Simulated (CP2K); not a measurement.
**GFN2-xTB run of CH6OSSi2 (SMILES O[SiH]1[SiH2]CS1)**

Aim: the energy change on altering one bond length of CH6OSSi2 at GFN2-xTB, from 2 runs. 

The results are computed with CP2K 2026.2.

### Step 1. Starting point

CH6OSSi2: 11 atoms, total charge 0, spin state singlet. As SMILES, `O[SiH]1[SiH2]CS1`. Geometry: a rough force-field guess. This is one conformer, not always the lowest.

Bond lengths: O1–Si2 1.596 Å, Si2–Si3 2.227 Å, Si3–C4 1.963 Å, Si2–S5 2.162 Å, C4–S5 1.888 Å, O1–H6 1.033 Å, Si2–H7 1.509 Å, Si3–H8 1.427 Å, Si3–H9 1.533 Å, C4–H10 1.075 Å, C4–H11 1.022 Å. Some angles: O1–Si2–Si3 116.5°, O1–Si2–S5 107.7°, Si3–Si2–S5 78.7°, Si2–Si3–C4 81.8°, Si3–C4–S5 92.5°, Si2–S5–C4 85.3°, O1–Si2–H7 115.1°, Si3–Si2–H7 120.8°, S5–Si2–H7 110.7°, Si2–O1–H6 115.5°.

### Step 2. Energy and gradient at GFN2-xTB

molecule.inp

```
&FORCE_EVAL
    METHOD QUICKSTEP
    &DFT
        &QS
            METHOD XTB
            EPS_DEFAULT 1.0E-10
            &XTB
                GFN_TYPE TBLITE
                &TBLITE
                    METHOD GFN2
                &END TBLITE
                CHECK_ATOMIC_CHARGES F
            &END XTB
        &END QS
        &POISSON
            PERIODIC NONE
            POISSON_SOLVER ANALYTIC
        &END POISSON
        &SCF
            SCF_GUESS ATOMIC
            EPS_SCF 1.0E-07
            MAX_SCF 150
            ADDED_MOS 8
            &DIAGONALIZATION
                ALGORITHM STANDARD
            &END DIAGONALIZATION
            &MIXING
                METHOD DIRECT_P_MIXING
                ALPHA 0.4
            &END MIXING
            &SMEAR ON
                METHOD FERMI_DIRAC
                ELECTRONIC_TEMPERATURE [K] 300
            &END SMEAR
        &END SCF
        &PRINT
            &MOMENTS
                PERIODIC F
                REFERENCE COM
                MAX_MOMENT 1
            &END MOMENTS
            &MO ON
                ENERGIES T
                OCCUPATION_NUMBERS T
                NDIGITS 6
                &EACH
                    QS_SCF 0
                &END EACH
                ADD_LAST NUMERIC
            &END MO
            &HIRSHFELD OFF
            &END HIRSHFELD
        &END PRINT
    &END DFT
    &SUBSYS
        &CELL
            ABC 14.4 13.6 14
            PERIODIC NONE
        &END CELL
        &COORD
            UNIT bohr
            O     -3.4181366     1.9981964     2.7692047
            Si    -0.5975314     1.4106806     1.8764980
            Si     0.0712427    -2.3510083     0.1131946
            C      2.0034876    -0.2912068    -2.2907260
            S     -0.3093482     2.4175266    -2.0734075
            H     -4.5831528     2.7820548     1.4125703
            H      1.4448846     2.6938046     3.3967827
            H     -2.0373137    -3.6577539    -0.9429733
            H      1.8536324    -4.0799187     1.6060782
            H      1.9008755    -1.1610477    -4.1235714
            H      3.7947590     0.1311470    -1.7047219
        &END COORD
        &TOPOLOGY
            &CENTER_COORDINATES
            &END CENTER_COORDINATES
        &END TOPOLOGY
    &END SUBSYS
    &PRINT
        &FORCES ON
        &END FORCES
    &END PRINT
&END FORCE_EVAL

&GLOBAL
    PROJECT_NAME molecule
    RUN_TYPE ENERGY_FORCE
    PRINT_LEVEL MEDIUM
&END GLOBAL
```

The run is started by

```
$ OMP_NUM_THREADS=1 cp2k.psmp -i molecule.inp > molecule.out 2>&1
```

Log (excerpt; [...] marks lines left out):

```text
CP2K| version string:                                       CP2K version 2026.2
[...]
 GLOBAL| Method name                                                        CP2K
[...]
 GLOBAL| Run type                                                   ENERGY_FORCE
[...]
                             - Atoms:                                         11
[...]
                             - Spherical basis functions:                     41
[...]
 Number of electrons:                                                         30
[...]
  *** SCF run converged in    23 steps ***
[...]
  Fermi energy:                                                -0.25530511751160
[...]
 TB_DIPOLE| Moment [Debye]         -0.93606169      -1.78994768       1.96268279
 TB_DIPOLE| Derivative [a.u.]       0.00000000       0.00000000       0.00000000
[...]
 ENERGY| Total FORCE_EVAL ( QS ) energy [hartree]            -15.982240574534680
 FORCES| Atomic forces [hartree/bohr]
 FORCES|   Atom     x               y               z               |f|
 FORCES|      1 -4.55235382E-02  2.83689677E-02 -2.88864944E-02   6.09230696E-02
 FORCES|      2  1.57674524E-02  1.50191429E-02  1.56408938E-02   2.68109076E-02
 FORCES|      3  4.06851320E-02 -2.19277446E-02  1.34828660E-02   4.81445077E-02
 FORCES|      4 -7.17483327E-02 -2.48450714E-02  6.33063462E-04   7.59309001E-02
 FORCES|      5  2.14930176E-02  2.89722996E-03 -1.12311982E-02   2.44230129E-02
 FORCES|      6  2.73017161E-02 -1.87283882E-02  3.77490102E-02   5.02107956E-02
 FORCES|      7 -1.31894596E-02 -2.48196119E-03 -6.79790922E-03   1.50443859E-02
 FORCES|      8 -8.48766207E-03 -7.05970636E-03 -8.35941245E-03   1.38477304E-02
 FORCES|      9 -1.09143261E-02  5.86481532E-03 -1.12727508E-02   1.67509248E-02
 FORCES|     10  5.08592543E-03  6.56676391E-03 -1.00513097E-02   1.30390894E-02
 FORCES|     11  3.95300752E-02  1.63259519E-02  9.09324121E-03   4.37247136E-02
 FORCES| Sum    -6.93889390E-17 -6.93889390E-17  3.64291930E-17
 FORCES| Total atomic force                                       1.04674428E-16
[...]
```

Wall time 0.86 s (1 thread of Intel Xeon 6975P-C (Granite Rapids), shared host); peak memory 0.19 GiB.

### Step 3. The distorted shape

mol.inp

```
&FORCE_EVAL
  METHOD QUICKSTEP
  &DFT
    CHARGE 0
    MULTIPLICITY 1
    &QS
      METHOD XTB
      EPS_DEFAULT 1.0E-10
      &XTB
        GFN_TYPE TBLITE
        &TBLITE
          METHOD GFN2
        &END TBLITE
        CHECK_ATOMIC_CHARGES F
      &END XTB
    &END QS
    &POISSON
      PERIODIC NONE
      POISSON_SOLVER ANALYTIC
    &END POISSON
    &SCF
      SCF_GUESS ATOMIC
      EPS_SCF 1.0E-07
      MAX_SCF 150
      ADDED_MOS 8
      &DIAGONALIZATION
        ALGORITHM STANDARD
      &END DIAGONALIZATION
      &MIXING
        METHOD DIRECT_P_MIXING
        ALPHA 0.4
      &END MIXING
      &SMEAR ON
        METHOD FERMI_DIRAC
        ELECTRONIC_TEMPERATURE [K] 300
      &END SMEAR
    &END SCF
    &PRINT
      &MOMENTS
        PERIODIC F
        REFERENCE COM
        MAX_MOMENT 1
      &END MOMENTS
      &MO ON
        ENERGIES T
        OCCUPATION_NUMBERS T
        NDIGITS 6
        &EACH
          QS_SCF 0
        &END EACH
        ADD_LAST NUMERIC
      &END MO
      &HIRSHFELD OFF
      &END HIRSHFELD
    &END PRINT
  &END DFT
  &SUBSYS
    &CELL
      ABC [angstrom] 15.4 13.6 14
      PERIODIC NONE
    &END CELL
    &COORD
      UNIT bohr
      O     -5.2093343     1.5758596     2.1832252
      Si    -2.3887291     0.9883438     1.2905185
      Si    -1.7199550    -2.7733451    -0.4727849
      C      0.2122899    -0.7135436    -2.8767055
      S     -2.1005459     1.9951898    -2.6593870
      H     -6.3743505     2.3597180     0.8265908
      H     -0.3463131     2.2714678     2.8108032
      H     -3.8285114    -4.0800907    -1.5289528
      H      0.0624347    -4.5022555     1.0200987
      H      0.1096778    -1.5833845    -4.7095509
      H      3.7947590     0.1311470    -1.7047219
    &END COORD
    &TOPOLOGY
      &CENTER_COORDINATES
      &END CENTER_COORDINATES
    &END TOPOLOGY
  &END SUBSYS
  &PRINT
    &FORCES ON
    &END FORCES
  &END PRINT
&END FORCE_EVAL

&GLOBAL
  PROJECT mol
  RUN_TYPE ENERGY_FORCE
  PRINT_LEVEL MEDIUM
&END GLOBAL
```

The run is started by

```
$ OMP_NUM_THREADS=1 cp2k.psmp mol.inp > mol.out
```

Log (excerpt; [...] marks lines left out):

```text
CP2K| version string:                                       CP2K version 2026.2
[...]
 GLOBAL| Method name                                                        CP2K
[...]
 GLOBAL| Run type                                                   ENERGY_FORCE
[...]
                             - Atoms:                                         11
[...]
                             - Spherical basis functions:                     41
[...]
 Number of electrons:                                                         30
[...]
  *** SCF run converged in    27 steps ***
[...]
  Fermi energy:                                                -0.33137607412505
[...]
 TB_DIPOLE| Moment [Debye]         -2.75137706      -1.65301179       1.94835242
 TB_DIPOLE| Derivative [a.u.]       0.00000000       0.00000000       0.00000000
[...]
 ENERGY| Total FORCE_EVAL ( QS ) energy [hartree]            -15.865259520375682
 FORCES| Atomic forces [hartree/bohr]
 FORCES|   Atom     x               y               z               |f|
 FORCES|      1 -4.54247435E-02  2.87463320E-02 -3.06120471E-02   6.18615903E-02
 FORCES|      2  1.83713457E-02  1.19389141E-02  2.25437919E-02   3.14367073E-02
 FORCES|      3  5.15477504E-02 -1.88536994E-02  1.46318282E-02   5.68042511E-02
 FORCES|      4 -1.81409421E-02  8.08373806E-03  2.99304164E-02   3.59203344E-02
 FORCES|      5  3.70773685E-02 -9.06145668E-03 -1.83451752E-02   4.23483967E-02
 FORCES|      6  2.63411210E-02 -1.84000810E-02  3.81318200E-02   4.98643493E-02
 FORCES|      7 -1.40571998E-02 -2.21533989E-03 -8.23694660E-03   1.64426241E-02
 FORCES|      8 -9.98644688E-03 -7.90286550E-03 -8.42750490E-03   1.52711245E-02
 FORCES|      9 -1.21636068E-02  6.65935799E-03 -1.20645694E-02   1.83808110E-02
 FORCES|     10  1.65058362E-02  1.19078568E-02 -9.33616325E-03   2.23920438E-02
 FORCES|     11 -5.00704826E-02 -1.09027565E-02 -1.82154500E-02   5.43849790E-02
 FORCES| Sum     1.87350135E-16  7.63278329E-17  1.73472348E-17
 FORCES| Total atomic force                                       2.03044177E-16
[...]
```

It took 0.88 s on 1 thread of Intel Xeon 6975P-C (Granite Rapids), shared host; peak memory 0.19 GiB.

### Step 4. What came out

Level: GFN2-xTB.

```
                                                          quantity         value
                                         first shape: total energy  -15.98224 Eh
            first shape: dipole moment (from atomic charges alone)        2.82 D
                                          first shape: HOMO energy      -9.52 eV
                                          first shape: LUMO energy      -6.05 eV
                                        first shape: HOMO–LUMO gap       3.47 eV
                             first shape: largest force on an atom    3.905 eV/Å
                                     distorted shape: total energy  -15.86526 Eh
        distorted shape: dipole moment (from atomic charges alone)        3.75 D
                                      distorted shape: HOMO energy      -9.84 eV
                                      distorted shape: LUMO energy      -8.20 eV
                                    distorted shape: HOMO–LUMO gap       1.64 eV
                         distorted shape: largest force on an atom    3.181 eV/Å
energy change with the C4–H11 bond stretched from 1.022 to 2.044 Å      3.183 eV
```

What this shows: One bond (distorted shape) is far stretched, which a spin-restricted single reference describes badly. With the C4–H11 bond stretched from 1.022 to 2.044 Å the energy rises by 3.18 eV (73 kcal/mol). The first shape isn't relaxed at this level, so the change isn't measured from a minimum. A restricted reference can't describe the breaking bond well at this length. The largest force (first shape) is 3.90 eV/Å: the shape isn't a stationary point for this species at this level. The dipole (first shape) comes from point charges on the atoms alone, without atomic dipoles, so it is partial. The dipole (distorted shape) comes from point charges on the atoms alone, without atomic dipoles, so it is partial.
